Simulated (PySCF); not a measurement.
**doublet SbH2Cl+: levels of theory compared**

We compute a comparison of 3 runs (UPBE/STO-6G, USVWN5/STO-6G, FCI/STO-6G) of doublet SbH2Cl+. The job is set up through a Python script.

The results are computed with PySCF 2.14.0.

7 further runs of the same task are left out: 7 set aside as unsound or not needed.

## (1) The molecule

SbH2Cl+: 4 atoms, total charge +1, spin state doublet. As SMILES of the parent species, `[Cl][SbH2]`. The shape is that of a PBE0-D4/def2-TZVP optimisation. That shape belongs to the parent species and isn't relaxed for this state.

Bond lengths: Cl1–Sb2 2.356 Å, Sb2–H3 1.712 Å, Sb2–H4 1.713 Å. Angles: Cl1–Sb2–H3 94.4°, Cl1–Sb2–H4 94.4°, H3–Sb2–H4 90.3°.

## (2) A single-point energy at UPBE/STO-6G (run 1)

File calc.py:

```python
from pyscf import gto, dft

mol = gto.M(
    atom=[
    ('Cl', (-1.784500, 0.288700, -0.631500)),
    ('Sb', (0.502100, -0.275300, -0.577600)),
    ('H', (0.379700, -1.183700, 0.868900)),
    ('H', (0.958300, 1.110000, 0.319900)),
],
    charge=1,
    basis='sto-6g',
    spin=1,
    max_memory=1860,
    verbose=4,
)

mf = dft.UKS(mol, xc='pbe')
mf.grids.level = 5
mf.conv_tol = 1e-10
mf.kernel()
if not mf.converged:
    mf = mf.newton().run(mf.mo_coeff, mf.mo_occ)

e_tot = mf.e_tot
print('E(%s) = %.9f' % ('PBE', e_tot))
```

Launch:

```console
$ OMP_NUM_THREADS=1 python calc.py
```

The log of the run:

```text
PySCF version 2.14.0

[... 56 lines left out ...]
WARN: HOMO -0.511735400360129 >= LUMO -0.511735400360077
[... 46 lines left out ...]
converged SCF energy = -6744.65386994284  <S^2> = 0.75074048  2S+1 = 2.0007403
E(PBE) = -6744.653869943
```

It took 17 s on 1 thread of Arm Neoverse V1, shared host; peak memory 0.29 GiB.

## (3) A single-point energy at USVWN5/STO-6G (run 2)

File job.py:

```python
from pyscf import gto, dft

mol = gto.M(
    atom='''
Cl    -3.372216     0.545564    -1.193362
Sb     0.948831    -0.520242    -1.091506
H      0.717529    -2.236869     1.641983
H      1.810925     2.097596     0.604523
''',
    charge=1,
    spin=1,
    verbose=3,
    basis='sto-6g',
    unit='bohr',
    max_memory=1860,
)

mf = dft.UKS(mol, xc='svwn')
mf.grids.level = 5
mf.conv_tol = 1e-10
mf.kernel()
if not mf.converged:
    mf = mf.newton().run(mf.mo_coeff, mf.mo_occ)

e_tot = mf.e_tot
print(f'total energy: {e_tot:.8f} hartree')
```

Launch:

```console
$ OMP_NUM_THREADS=1 python job.py
```

The log of the run:

```text
converged SCF energy = -6737.91238322057  <S^2> = 0.7504376  2S+1 = 2.0004375
total energy: -6737.91238322 hartree
```

Run time: 8.1 s. Hardware: 1 thread of Arm Neoverse V1, shared host; peak memory 0.18 GiB.

## (4) A single-point energy at FCI/STO-6G (run 3)

File job.py:

```python
from pyscf import gto, mcscf

mol = gto.M(
    atom='Cl -1.784500 0.288700 -0.631500; Sb 0.502100 -0.275300 -0.577600; H 0.379700 -1.183700 0.868900; H 0.958300 1.110000 0.319900',
    charge=1,
    basis='sto-6g',
    spin=1,
    verbose=3,
    max_memory=1860,
)

calc0 = mol.ROHF()
calc0.conv_tol = 1e-10
calc0.kernel()
if not calc0.converged:
    calc0 = calc0.newton().run(calc0.mo_coeff, calc0.mo_occ)

cas = mcscf.CASCI(calc0, calc0.mo_coeff.shape[-1] - 23, (mol.nelec[0] - 23, mol.nelec[1] - 23))  # full CI above the frozen core
cas.fix_spin_(ss=0.75)
cas.kernel()
e_final = cas.e_tot
print('E(%s) = %.9f' % ('FCI', e_final))
```

Launch:

```console
$ OMP_NUM_THREADS=1 python job.py
```

The log of the run:

```text
converged SCF energy = -6742.60135531171
CASCI E = -6742.66698806506  E(CI) = -132.723413180672  S^2 = 0.7500000
E(FCI) = -6742.666988065
```

It took 33 s on 1 thread of Arm Neoverse V1, shared host; peak memory 0.26 GiB.

## (5) All runs side by side

```
run          level  integration grid  frozen core orbitals   energy (Eh)  HOMO energy (eV)  LUMO energy (eV)   ⟨S²⟩  wall time
  1    UPBE/STO-6G                 5                     –  -6744.653870            -12.43            -11.44  0.751       17 s
  2  USVWN5/STO-6G                 5                     –  -6737.912383            -12.36            -11.55  0.750      8.1 s
  3     FCI/STO-6G                 –                    23  -6742.666988                 –                 –      –       33 s
```

## (6) Summary of results

| quantity | value |
| --- | --- |
| run 3: total energy | -6742.66699 Eh |
| run 3: correlation energy (23 core orbitals frozen) | -65.6 mEh |

What this shows: Totals of different functionals can't be ranked against each other. In runs 1, 2, 3 the basis is minimal, so the values are rough. In runs 1, 2, 3 relativity is left out where basis or elements ask for it. All runs together took 58 s, the longest 33 s.
